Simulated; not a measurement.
CH6BClSn, SMILES ClB[CH2][SnH3]: an atomisation energy, run with an electronic-structure code, Python API.

`tae_ch6bclsn.py`
```python
"""Atomisation energy of CH6BClSn at the given geometry."""

from collections import Counter

import dft as az


def energy_of(molecule, charge=0, unpaired=0):
    calc = molecule.calculation().basis(gaussian="def2-TZVP").correlation("MP2")
    if charge:
        calc = calc.charge(charge)
    if unpaired:
        calc = calc.spin("collinear", total=unpaired)
    report = calc.run().report
    if report["published_state_doubts"]:
        print("  doubts:", report["published_state_doubts"])
    return report["free_energy_ev"]


def main() -> None:
    geometry_ang = [
        ("Cl", (-1.8848, 2.1593, -1.0533)),
        ("B", (-1.2943, 0.9577, 0.1342)),
        ("C", (0.2391, 0.7544, 0.3024)),
        ("Sn", (0.8589, -1.2525, -0.2026)),
        ("H", (-2.0465, 0.3015, 0.7469)),
        ("H", (0.5497, 0.9616, 1.3714)),
        ("H", (0.8542, 1.4534, -0.3392)),
        ("H", (0.3841, -1.5439, -1.8738)),
        ("H", (-0.0867, -2.3478, 0.8845)),
        ("H", (2.5094, -1.4949, 0.0325)),
    ]
    geometry = az.Crystal.molecule()
    for symbol, xyz in geometry_ang:
        geometry = geometry.atom(symbol, xyz)

    # unpaired electrons of the ground-state atoms
    unpaired = {"Cl": 1, "B": 1, "C": 2, "Sn": 2, "H": 1}
    counts = Counter(site.symbol for site in geometry.cartesian_sites)
    atom_energy = {s: energy_of(az.Crystal.molecule().atom(s, (0, 0, 0)), 0, unpaired[s]) for s in counts}
    whole = energy_of(geometry, 0, 0)
    for s, e in atom_energy.items():
        print(f"{s:2s} x{counts[s]}  {e:14.5f} eV")
    print(f"CH6BClSn: {whole:.5f} eV")
    split = sum(counts[s] * e for s, e in atom_energy.items()) - whole
    print(f"atomisation energy (no zero-point term): {23.060548 * split:.1f} kcal/mol, {split / sum(counts.values()):.3f} eV an atom")


if __name__ == "__main__":
    main()
```

What does it cost to take this molecule apart into atoms?

722.5 kcal/mol from the electronic energies, without the zero-point term.

What the script printed:

```console
$ python tae_ch6bclsn.py
Cl x1    -12507.22711 eV
B  x1      -668.74255 eV
C  x1     -1027.46354 eV
Sn x1     -5812.47581 eV
H  x6       -13.60052 eV
CH6BClSn: -20128.84172 eV
atomisation energy (no zero-point term): 722.5 kcal/mol, 3.133 eV an atom
```

The settings weren't tested for convergence. The geometry is a force-field or estimated start, not a minimum of this method, and the basis set is short of its limit. All parts are taken at fixed geometry, without zero-point energy. def2 sets replace the cores of elements past krypton by effective core potentials. The spin-orbit lowering of heavy atoms is left out. Run time: 7.1 s on 1 thread of Intel(R) Xeon(R) Platinum 8488C (Sapphire Rapids) (shared host), peak memory 0.46 GiB.

(Lines on the test bed's own set-up are left out of the output.)
